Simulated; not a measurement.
# GaP (oS24): the structure under pressure, part 3 of 3

Aim: for GaP (oS24), follow the structure under pressure.

DFT PBE, scalar-relativistic, plane waves, PAW. The steps go on from the part before.

## (4) Cell and atoms relaxed at 49.6 GPa

It takes the final geometry of step 3.

File input.yaml:

```yaml
crystal:
  lattice:
    - [2.3214965675, -2.4762881853, 0.0]
    - [2.3214965675, 2.4762881853, 0.0]
    - [0.0, 0.0, 13.2379611592]
  atoms:
    - { symbol: Ga, position: [0.8934531026, 0.1065468974, 0.5906771615] }
    - { symbol: Ga, position: [0.1065468974, 0.8934531026, 0.4093228385] }
    - { symbol: Ga, position: [0.1065468974, 0.8934531026, 0.0906771615] }
    - { symbol: Ga, position: [0.8934531026, 0.1065468974, 0.9093228385] }
    - { symbol: Ga, position: [0.4102333641, 0.5897666359, 0.25] }
    - { symbol: Ga, position: [0.5897666359, 0.4102333641, 0.75] }
    - { symbol: P, position: [0.6102793428, 0.3897206572, 0.0723488928] }
    - { symbol: P, position: [0.3897206572, 0.6102793428, 0.9276511072] }
    - { symbol: P, position: [0.3897206572, 0.6102793428, 0.5723488928] }
    - { symbol: P, position: [0.6102793428, 0.3897206572, 0.4276511072] }
    - { symbol: P, position: [0.8860058867, 0.1139941133, 0.25] }
    - { symbol: P, position: [0.1139941133, 0.8860058867, 0.75] }
scf:
  occupations: { method: gaussian, width: 0.1 }
output:
  forces: true
  stress: true
  eigenvalues: true
hamiltonian:
  xc: pbe
basis:
  ecutwfc: 500
kpoints:
  mp_grid: { grid: [12, 12, 4] }
relax:
  f_tol: 0.005
  max_steps: 60
  cell: { stress_tol: 0.05, p_target: 49.6 }
```

Command:

```console
$ dft run input.yaml --threads 4 --pin off --max-ram 10240MiB --backend cpu --events-out ev --progress --plain --runs-dir out
```

Log:

```text
Warning: RAYON_NUM_THREADS=4 ignored (pool sized by the plan → 4); use --threads N
Engine: dft, x86_64-unknown-linux-gnu
Pseudopotentials: kind: paw
Pseudopotential: Ga, paw, valence charge 13, recommended cutoff 420 eV (normal), Ga.paw
Pseudopotential: P, paw, valence charge 5, recommended cutoff 420 eV (normal), P.paw
Functional definition: PBE
  parameter kappa = 0.804
  parameter beta = 0.06672455060314922
  exchange = pbe_x(kappa = kappa, mu = beta*pi^2/3)
  correlation = pbe_c(beta = beta)
Crystal: 12 atoms, lattice volume = 152.202 Å³
Basis set: ecut = 500 eV, 3845 PW (Γ), exchange–correlation on 50×50×200 points (8 copies of the dense FFT grid, shifted against one another)
Bands: 66, of which v1, the nominal top of the filled ones, is band 54 counted from 1 (53 counted from 0)
Symmetry: 8 space group operations
Space group: Cmcm (ITA 63), of the structure as read, at distance tolerance 5.3e-5 Å
k-points: 129 of 576
Non-local potential: Ga, projectors of the file, l = 0: 2, l = 1: 2, l = 2: 3, l = 3: 1
Non-local potential: P, projectors of the file, l = 0: 2, l = 1: 2, l = 2: 2
PAW form: soft (Blöchl's): semilocal exchange-correlation on the pseudo side does not see the compensation charge
PAW one-centre angular grid: Ga, 590 points (default); XC on 64 Gauss nodes
PAW one-centre angular grid: P, 110 points (default); XC on 64 Gauss nodes
Initial density: superposition of atomic densities (neutral atoms: chi_scale 0, normalization atom), corrected by the library's trained network
Initial wavefunctions: pseudopotential atomic-orbital guess
Functional: x = pbe(κ = 0.804, μ = 0.2195149727645171), c = pbe(β = 0.06672455060314922)
SCF iter   1: F=—  HF=-27226.979932 eV  |F-HF|=—  |Δ(HF+E_count)|=         —  Δρ=3.05e-3  dr2=1.25e-2  ethr=1.77e-3  ⟨swp⟩=7.4  Hψ=35331  notcnv=0  defer=50
preconditioner: auto → Kerker (q_TF=auto, 2.577 Å⁻¹)  [metal: Δε(μ)=0.001 eV  Ē_g=14.593 eV  σ=0.100 eV  W_gap=0.01  n_scr=40 (ndim 8)  ℏωp=31.3 eV  f_vac=0.000  D(μ)=2.92/eV (n_scr^D=10)]
SCF iter   2: F=—  HF=-27226.978754 eV  |F-HF|=—  |Δ(HF+E_count)|=   1.18e-3  Δρ=1.91e-3  dr2=5.38e-3  ethr=1.16e-5  ⟨swp⟩=2.6  Hψ=16705  notcnv=0  defer=76
SCF iter   3: F=—  HF=-27226.977685 eV  |F-HF|=—  |Δ(HF+E_count)|=   1.07e-3  Δρ=6.39e-4  dr2=4.38e-4  ethr=4.98e-6  ⟨swp⟩=2.0  Hψ=14754  notcnv=0  defer=76
SCF iter   4: F=—  HF=-27226.977197 eV  |F-HF|=—  |Δ(HF+E_count)|=   4.88e-4  Δρ=1.90e-4  dr2=4.79e-5  ethr=4.05e-7  ⟨swp⟩=2.0  Hψ=14872  notcnv=0  defer=76
SCF iter   5: F=—  HF=-27226.977201 eV  |F-HF|=—  |Δ(HF+E_count)|=   3.97e-6  Δρ=8.77e-5  dr2=1.10e-5  ethr=4.44e-8  ⟨swp⟩=2.7  Hψ=14688  notcnv=0  defer=76
SCF iter   6: F=—  HF=-27226.977200 eV  |F-HF|=—  |Δ(HF+E_count)|=   7.46e-7  Δρ=1.22e-5  dr2=2.46e-7  ethr=1.01e-8  ⟨swp⟩=2.1  Hψ=10055  notcnv=0  defer=76
SCF iter   7: F=-27226.977200 eV  HF=-27226.977200 eV  |F-HF|=7.84e-8  |Δ(HF+E_count)|=   2.70e-8  Δρ=5.76e-6  dr2=2.84e-8  ethr=9.26e-11  ⟨swp⟩=9.1  Hψ=37050  notcnv=0
SCF 1 converged in 7 iterations: F = -27226.977200 eV  dr2 = 2.84e-8
relax step   1: F+E_penalty+E_count = -27226.97719975 eV  Δ(F+E_penalty+E_count) = +0.000e0 eV  max|allowed force component| = 2.491e-3 eV/Å  Δτ_max = 0.0000 Å  P = +42.689 GPa  Ω = 152.202 Å³  (7 SCF iters, dr2 threshold 1.00e-7 eV, accepted)
Crystal: 12 atoms, lattice volume = 147.884 Å³
Basis set: ecut = 500 eV, 3719 PW (Γ), exchange–correlation on 50×50×200 points (8 copies of the dense FFT grid, shifted against one another)
Initial density: handed on by an earlier stage of this run
Initial wavefunctions: those handed on with the density
iter 1 solved again at ethr=3.25e-6 eV; its pass at ethr=3.10e-3 eV (dr2=3.51e-3 eV) is discarded
SCF iter   1: F=—  HF=-27225.730894 eV  |F-HF|=—  |Δ(HF+E_count)|=         —  Δρ=1.76e-3  dr2=3.65e-3  ethr=3.25e-6  ⟨swp⟩=1.9  Hψ=40880  notcnv=0
preconditioner: auto → Kerker (q_TF=auto, 2.589 Å⁻¹)  [metal: Δε(μ)=0.036 eV  Ē_g=14.714 eV  σ=0.100 eV  W_gap=0.20  n_scr=40 (ndim 8)  ℏωp=31.7 eV  f_vac=0.000  D(μ)=2.68/eV (n_scr^D=6)]
SCF iter   2: F=—  HF=-27225.730215 eV  |F-HF|=—  |Δ(HF+E_count)|=   6.79e-4  Δρ=9.98e-4  dr2=1.14e-3  ethr=3.25e-6  ⟨swp⟩=1.5  Hψ=9898  notcnv=0
SCF iter   3: F=—  HF=-27225.730008 eV  |F-HF|=—  |Δ(HF+E_count)|=   2.07e-4  Δρ=2.66e-4  dr2=7.66e-5  ethr=1.05e-6  ⟨swp⟩=2.0  Hψ=15396  notcnv=0
SCF iter   4: F=—  HF=-27225.729940 eV  |F-HF|=—  |Δ(HF+E_count)|=   6.76e-5  Δρ=1.08e-4  dr2=7.32e-6  ethr=7.09e-8  ⟨swp⟩=2.0  Hψ=15482  notcnv=0
SCF iter   5: F=-27225.729947 eV  HF=-27225.729947 eV  |F-HF|=1.30e-7  |Δ(HF+E_count)|=   6.75e-6  Δρ=2.26e-5  dr2=4.63e-7  ethr=1.11e-9  ⟨swp⟩=6.3  Hψ=37477  notcnv=0
SCF 2 converged in 5 iterations: F = -27225.729947 eV  dr2 = 4.63e-7
relax step   2: F+E_penalty+E_count = -27225.72994684 eV  Δ(F+E_penalty+E_count) = +1.247e0 eV  max|allowed force component| = 3.669e-2 eV/Å  Δτ_max = 0.0113 Å  P = +50.155 GPa  Ω = 147.884 Å³  energy of the carried Pulay correction = +6.830e-4 eV  (5 SCF iters, dr2 threshold 1.20e-6 eV, accepted)
Crystal: 12 atoms, lattice volume = 148.145 Å³
iter 1 solved again at ethr=4.54e-8 eV; its pass at ethr=3.10e-3 eV (dr2=4.91e-5 eV) is discarded
SCF iter   1: F=—  HF=-27225.811825 eV  |F-HF|=—  |Δ(HF+E_count)|=         —  Δρ=2.02e-4  dr2=5.18e-5  ethr=4.54e-8  ⟨swp⟩=2.2  Hψ=35972  notcnv=0
preconditioner: auto → Kerker (q_TF=auto, 2.588 Å⁻¹)  [metal: Δε(μ)=0.041 eV  Ē_g=14.728 eV  σ=0.100 eV  W_gap=0.23  n_scr=40 (ndim 8)  ℏωp=31.7 eV  f_vac=0.000  D(μ)=2.67/eV (n_scr^D=6)]
SCF iter   2: F=—  HF=-27225.811819 eV  |F-HF|=—  |Δ(HF+E_count)|=   5.69e-6  Δρ=1.14e-4  dr2=1.70e-5  ethr=4.54e-8  ⟨swp⟩=1.0  Hψ=8514  notcnv=0
SCF iter   3: F=-27225.811814 eV  HF=-27225.811815 eV  |F-HF|=9.05e-7  |Δ(HF+E_count)|=   4.18e-6  Δρ=1.93e-5  dr2=4.90e-7  ethr=1.11e-9  ⟨swp⟩=4.5  Hψ=36894  notcnv=0
SCF 3 converged in 3 iterations: F = -27225.811814 eV  dr2 = 4.90e-7
relax step   3: F+E_penalty+E_count = -27225.81181413 eV  Δ(F+E_penalty+E_count) = -8.187e-2 eV  max|allowed force component| = 2.696e-2 eV/Å  Δτ_max = 0.0016 Å  P = +49.634 GPa  Ω = 148.145 Å³  energy of the carried Pulay correction = +6.411e-4 eV  (3 SCF iters, dr2 threshold 1.20e-6 eV, accepted)
Crystal: 12 atoms, lattice volume = 148.101 Å³
iter 1 solved again at ethr=2.29e-7 eV; its pass at ethr=3.10e-3 eV (dr2=2.47e-4 eV) is discarded
SCF iter   1: F=—  HF=-27225.798803 eV  |F-HF|=—  |Δ(HF+E_count)|=         —  Δρ=5.39e-4  dr2=2.57e-4  ethr=2.29e-7  ⟨swp⟩=2.4  Hψ=36122  notcnv=0
preconditioner: auto → Kerker (q_TF=auto, 2.588 Å⁻¹)  [metal: Δε(μ)=0.032 eV  Ē_g=14.728 eV  σ=0.100 eV  W_gap=0.17  n_scr=40 (ndim 8)  ℏωp=31.7 eV  f_vac=0.000  D(μ)=2.61/eV (n_scr^D=6)]
SCF iter   2: F=—  HF=-27225.798777 eV  |F-HF|=—  |Δ(HF+E_count)|=   2.60e-5  Δρ=3.02e-4  dr2=8.66e-5  ethr=2.29e-7  ⟨swp⟩=1.0  Hψ=8520  notcnv=0
SCF iter   3: F=—  HF=-27225.798772 eV  |F-HF|=—  |Δ(HF+E_count)|=   5.09e-6  Δρ=4.99e-5  dr2=3.17e-6  ethr=8.01e-8  ⟨swp⟩=3.0  Hψ=15785  notcnv=0
SCF iter   4: F=—  HF=-27225.798775 eV  |F-HF|=—  |Δ(HF+E_count)|=   3.41e-6  Δρ=2.23e-5  dr2=5.68e-7  ethr=2.93e-9  ⟨swp⟩=2.0  Hψ=15465  notcnv=0
SCF iter   5: F=-27225.798775 eV  HF=-27225.798775 eV  |F-HF|=2.47e-8  |Δ(HF+E_count)|=   1.68e-7  Δρ=5.69e-6  dr2=5.64e-8  ethr=5.63e-11  ⟨swp⟩=3.6  Hψ=34003  notcnv=0
SCF 4 converged in 5 iterations: F = -27225.798775 eV  dr2 = 5.64e-8
relax step   4: F+E_penalty+E_count = -27225.79877506 eV  Δ(F+E_penalty+E_count) = +1.304e-2 eV  max|allowed force component| = 4.945e-3 eV/Å  Δτ_max = 0.0047 Å  P = +49.598 GPa  Ω = 148.101 Å³  energy of the carried Pulay correction = +6.479e-4 eV  (5 SCF iters, dr2 threshold 6.08e-8 eV, accepted)
Basis set: ecut = 500 eV, 3719 PW (Γ), exchange–correlation on 50×50×192 points (8 copies of the dense FFT grid, shifted against one another)
Initial wavefunctions: pseudopotential atomic-orbital guess (no wavefunctions were taken with the density)
iter 1 solved again at ethr=1.89e-7 eV; its pass at ethr=3.10e-3 eV (dr2=2.04e-4 eV) is discarded
SCF iter   1: F=—  HF=-27225.798176 eV  |F-HF|=—  |Δ(HF+E_count)|=         —  Δρ=2.65e-5  dr2=3.71e-7  ethr=1.89e-7  ⟨swp⟩=3.0  Hψ=58214  notcnv=0
preconditioner: auto → Kerker (q_TF=auto, 2.588 Å⁻¹)  [metal: Δε(μ)=0.033 eV  Ē_g=14.727 eV  σ=0.100 eV  W_gap=0.18  n_scr=40 (ndim 8)  ℏωp=31.7 eV  f_vac=0.000  D(μ)=2.61/eV (n_scr^D=6)]
SCF iter   2: F=—  HF=-27225.798180 eV  |F-HF|=—  |Δ(HF+E_count)|=   4.55e-6  Δρ=2.23e-5  dr2=3.36e-7  ethr=3.43e-10  ⟨swp⟩=2.0  Hψ=14983  notcnv=0
SCF iter   3: F=—  HF=-27225.798181 eV  |F-HF|=—  |Δ(HF+E_count)|=   4.10e-8  Δρ=3.10e-6  dr2=1.01e-8  ethr=3.11e-10  ⟨swp⟩=2.0  Hψ=14872  notcnv=0
SCF iter   4: F=—  HF=-27225.798180 eV  |F-HF|=—  |Δ(HF+E_count)|=   4.24e-8  Δρ=1.34e-6  dr2=2.82e-9  ethr=9.35e-12  ⟨swp⟩=2.0  Hψ=15503  notcnv=0
SCF iter   5: F=—  HF=-27225.798180 eV  |F-HF|=—  |Δ(HF+E_count)|=   3.91e-9  Δρ=3.24e-7  dr2=2.94e-10  ethr=2.62e-12  ⟨swp⟩=2.0  Hψ=15499  notcnv=0
SCF iter   6: F=-27225.798180 eV  HF=-27225.798180 eV  |F-HF|=2.55e-11  |Δ(HF+E_count)|=  1.09e-11  Δρ=7.90e-8  dr2=1.64e-11  ethr=1.00e-12  ⟨swp⟩=4.7  Hψ=28501  notcnv=0
SCF 5 converged in 6 iterations: F = -27225.798180 eV  dr2 = 1.64e-11
relax step   5: F+E_penalty+E_count = -27225.79818048 eV  Δ(F+E_penalty+E_count) = +5.946e-4 eV  max|allowed force component| = 4.877e-3 eV/Å  Δτ_max = 0.0000 Å  P = +49.593 GPa  Ω = 148.101 Å³  stress off target by 2.09e-2 GPa  SCF on the basis re-selected at this cell (its energy is not comparable with the rows above)  (6 SCF iters)
basis re-selected at this cell: Δ(F+E_penalty+E_count) = +5.946e-4 eV, ΔP = -0.004 GPa vs the last step (what re-selecting the basis moved, of the pressure what is left beyond the Pulay correction that the steps carried, after the strain that the cell walked since its last selection, with what the two solves' SCF thresholds leave and, on support functions, any second-order correction that the steps lacked; it is no measure of the basis error at this ecutwfc). The dense FFT grid was sized anew with the basis: this SCF ran on 25×25×96 points, the steps before it on 25×25×100, so part of this shift can come from that change (see relax.cell in the input reference). This SCF's stress stands 2.09e-2 GPa from its target on what of the cell is left free (relax.cell.stress_tol is 5.00e-2 GPa) and its largest allowed force component is 4.88e-3 eV/Å (relax.f_tol is 5.00e-3 eV/Å): within both
SCF converged after 6 iterations
Free energy (F): -27225.798180 eV
Harris-Foulkes:  -27225.798180 eV  (|F-HF|=2.55e-11)
Internal energy: -27225.785125 eV  (E = F + TS)
E sigma→0 (E₀):  -27225.791653 eV
Entropy (-TS):   -0.013055 eV (-1.088 meV/atom)
Fermi energy:    15.373464 eV
--- Per-component energies (eV) ---
  E_band       = 387.507193
  E_kinetic    = 1184.159764
  E_local      = -10469.419628  (includes V_loc(G=0)·N_el)
  E_nonlocal   = 2754.160966
  E_hartree    = 5085.508168
  E_xc         = -817.404753
  E_vxc        = -757.798956  (∫ρ·V_xc dr)
  E_paw        = -15339.984028  (= ΣΔE_a)
  E_vpaw       = -2494.611079  (= ΣTr[D̂ρ^β])
  E_aug_tail   = -0.000240  (compensation charges beyond the density's cutoff)
  E_ewald      = -9622.805375
  E_smearing   = -0.013055  (= −TS)
  E_closure    = -0.000000  (closes the sum)
  Σ components = -27225.798180   (vs F -27225.798180, Δ=0.00e0)
--- Forces (eV/Å), atoms counted from 1 ---
  atom   1  Ga     0.00000000    -0.00212790    -0.00487679
  atom   2  Ga    -0.00000000     0.00212790     0.00487679
  atom   3  Ga    -0.00000000     0.00212790    -0.00487679
  atom   4  Ga     0.00000000    -0.00212790     0.00487679
  atom   5  Ga    -0.00000000     0.00340412    -0.00000000
  atom   6  Ga     0.00000000    -0.00340412     0.00000000
  atom   7  P      0.00000000    -0.00151699    -0.00481980
  atom   8  P     -0.00000000     0.00151699     0.00481980
  atom   9  P      0.00000000     0.00151699    -0.00481980
  atom  10  P      0.00000000    -0.00151699     0.00481980
  atom  11  P      0.00000000    -0.00427037     0.00000000
  atom  12  P     -0.00000000     0.00427037    -0.00000000
  max |Σ_I F_I| component: 1.39e-17 eV/Å
--- Stress (GPa, compression-positive) ---
       49.604491       0.000000       0.000000
        0.000000      49.596664      -0.000000
        0.000000      -0.000000      49.579099
  P = ⅓ Tr σ = 49.5934 GPa (495.934 kbar)
--- Band table (eV; the first three rows and the last of 129) ---
  k-point 0: bands = ["-1.7348", "-1.2571", "-0.8701", "-0.7344", "-0.6298", "-0.6024", "-0.4842", "-0.4562", "-0.4046", "-0.4037", "-0.3799", "-0.3710", "-0.3575", "-0.3232", "-0.2936", "-0.2857", "-0.2807", "-0.2794", "-0.2767", "-0.2677", "-0.2432", "-0.2114", "-0.2101", "-0.1665", "-0.1555", "-0.1440", "-0.1248", "-0.1204", "-0.1043", "-0.1003", "-0.0830", "-0.0769", "-0.0250", "1.7047", "2.2868", "5.7359", "6.5179", "10.5274", "10.5521", "10.9033", "10.9152", "11.0667", "11.3355", "11.4109", "11.5682", "11.6385", "11.8250", "11.8921", "12.2576", "12.2626", "12.3060", "14.4743", "14.6614", "14.6985", "15.2317", "15.5351", "17.6953", "17.9306", "17.9755", "18.0616", "18.1719", "18.4065", "18.6050", "19.1962", "19.6556", "20.5231"]
  k-point 1: bands = ["-1.6892", "-1.3745", "-0.8243", "-0.7451", "-0.6330", "-0.6111", "-0.4765", "-0.4479", "-0.4029", "-0.3874", "-0.3839", "-0.3672", "-0.3536", "-0.3208", "-0.3062", "-0.2888", "-0.2860", "-0.2860", "-0.2713", "-0.2688", "-0.2379", "-0.2028", "-0.2013", "-0.1697", "-0.1591", "-0.1539", "-0.1296", "-0.1271", "-0.1028", "-0.0961", "-0.0844", "-0.0345", "0.1112", "1.1762", "2.9242", "4.9107", "7.4132", "9.8962", "10.5914", "10.6743", "10.8759", "10.9448", "11.3635", "11.5241", "11.5276", "11.5585", "11.9813", "12.2220", "12.2655", "12.3018", "12.7596", "14.0820", "14.2440", "14.8602", "15.4484", "15.9635", "17.1612", "17.6035", "17.8597", "18.2613", "18.3168", "18.6305", "18.8532", "19.3805", "19.4155", "20.1961"]
  k-point 2: bands = ["-1.5589", "-1.5589", "-0.7746", "-0.7746", "-0.6268", "-0.6268", "-0.4578", "-0.4578", "-0.3972", "-0.3972", "-0.3584", "-0.3584", "-0.3425", "-0.3425", "-0.3065", "-0.3065", "-0.2865", "-0.2865", "-0.2704", "-0.2704", "-0.2218", "-0.2218", "-0.1860", "-0.1860", "-0.1449", "-0.1449", "-0.1416", "-0.1416", "-0.0890", "-0.0890", "-0.0620", "-0.0620", "0.5608", "0.5608", "3.8737", "3.8737", "8.6528", "8.6528", "10.6996", "10.6996", "10.7845", "10.7845", "11.4433", "11.4433", "11.6076", "11.6076", "12.1186", "12.1186", "12.2844", "12.2844", "13.8475", "13.8475", "14.0197", "14.0197", "16.2153", "16.2153", "17.1156", "17.1156", "17.6329", "17.6329", "18.7757", "18.7757", "19.5500", "19.5500", "19.5547", "19.5547"]
  k-point 128: bands = ["-0.9746", "-0.9746", "-0.7596", "-0.7596", "-0.6858", "-0.6858", "-0.5435", "-0.5435", "-0.3980", "-0.3980", "-0.3953", "-0.3953", "-0.3252", "-0.3252", "-0.2572", "-0.2572", "-0.2266", "-0.2266", "-0.1351", "-0.1351", "-0.1317", "-0.1317", "-0.1162", "-0.1162", "-0.0918", "-0.0918", "-0.0551", "-0.0551", "-0.0448", "-0.0448", "3.4519", "3.4519", "4.4010", "4.4010", "5.3073", "5.3073", "6.6957", "6.6957", "6.8171", "6.8171", "7.3071", "7.3071", "7.5978", "7.5978", "8.4180", "8.4180", "9.6572", "9.6572", "10.3618", "10.3618", "10.6741", "10.6741", "11.1850", "11.1850", "14.3134", "14.3134", "15.7009", "15.7009", "15.7775", "15.7775", "18.4291", "18.4291", "20.1431", "20.1431", "21.9057", "21.9057"]
--- Relaxed structure (4 steps of the walk, 4 accepted, 1 SCFs on fresh bases) ---
  F+E_penalty+E_count = -27225.79818048 eV   max|allowed force component| = 4.877e-3 eV/Å   (the final SCF, on the basis selected at the relaxed cell)
  cell:  # Å, volume = 148.1013 Å³
    - [2.3026380372761244, -2.4570320391647402, 2.6201134505075378e-18]
    - [2.3026380372761244, 2.4570320391647402, -2.6201134505075324e-18]
    - [1.5280519634607164e-32, -1.4006835026882862e-17, 13.088577666221465]
  atoms:
    - { symbol: Ga, position: [0.8918630440613611, 0.10813695593863898, 0.5903511776271548] }
    - { symbol: Ga, position: [0.10813695593863898, 0.8918630440613611, 0.40964882237284517] }
    - { symbol: Ga, position: [0.10813695593863898, 0.8918630440613611, 0.09035117762715486] }
    - { symbol: Ga, position: [0.8918630440613611, 0.10813695593863898, 0.9096488223728448] }
    - { symbol: Ga, position: [0.4067071056002887, 0.5932928943997113, 0.25] }
    - { symbol: Ga, position: [0.5932928943997113, 0.4067071056002887, 0.75] }
    - { symbol: P, position: [0.611811307328571, 0.38818869267142886, 0.07292275182123095] }
    - { symbol: P, position: [0.38818869267142886, 0.611811307328571, 0.9270772481787688] }
    - { symbol: P, position: [0.38818869267142886, 0.611811307328571, 0.5729227518212309] }
    - { symbol: P, position: [0.611811307328571, 0.38818869267142886, 0.4270772481787691] }
    - { symbol: P, position: [0.8835142402996813, 0.11648575970031871, 0.25] }
    - { symbol: P, position: [0.11648575970031871, 0.8835142402996813, 0.75] }
```

Wall time 3.2 min (4 threads of Intel Xeon at 2.70GHz, shared host); peak memory 1.5 GiB.

The steps of the relaxation:

```csv
step,energy from step 1 (eV/cell),largest force component (eV/Å),pressure (GPa),volume (Å³)
1,0.0000,0.0025,42.69,152.20
2,1.2473,0.0367,50.15,147.88
3,1.1654,0.0270,49.63,148.15
4,1.1784,0.0049,49.60,148.10
5,1.1790,0.0049,49.59,148.10
```

Step 1 is the start. Step 5 repeats the geometry before it on a plane-wave basis chosen anew for that cell, so its energy need not be comparable with the rows above.

Lengths and angles in the start's conventional setting:

«Before» is this run's own start.

|  | before | after | change |
| --- | --- | --- | --- |
| a (Å) | 4.643 | 4.605 | -0.8 % |
| b (Å) | 4.953 | 4.914 | -0.8 % |
| c (Å) | 13.238 | 13.089 | -1.1 % |
| volume (Å³/atom) | 12.68 | 12.34 | -2.7 % |
| shortest distance (Å) | 2.205 | 2.203 | -0.1 % |
| space group (0.01 Å) | Cmcm | Cmcm | same |

The run keeps the 8 symmetry operations of the start, so it could not have lowered the symmetry.

## (5) Summary of results

What follows sums up all 3 parts.

```
step  volume (Å³/atom)  pressure (GPa)  energy above the lowest (meV/atom)  gap on the mesh (eV)     time
   2             13.43            30.7                                 0.0                  0.00  5.1 min
   3             12.68            42.7                               169.1                  0.00  4.8 min
   4             12.34            49.6                               267.3                  0.00  3.2 min
```

In words: From 30.7 to 49.6 GPa the volume falls by 8.1 %; both ends are metals on the mesh. The space group stays Cmcm, which the runs' symmetry holds.
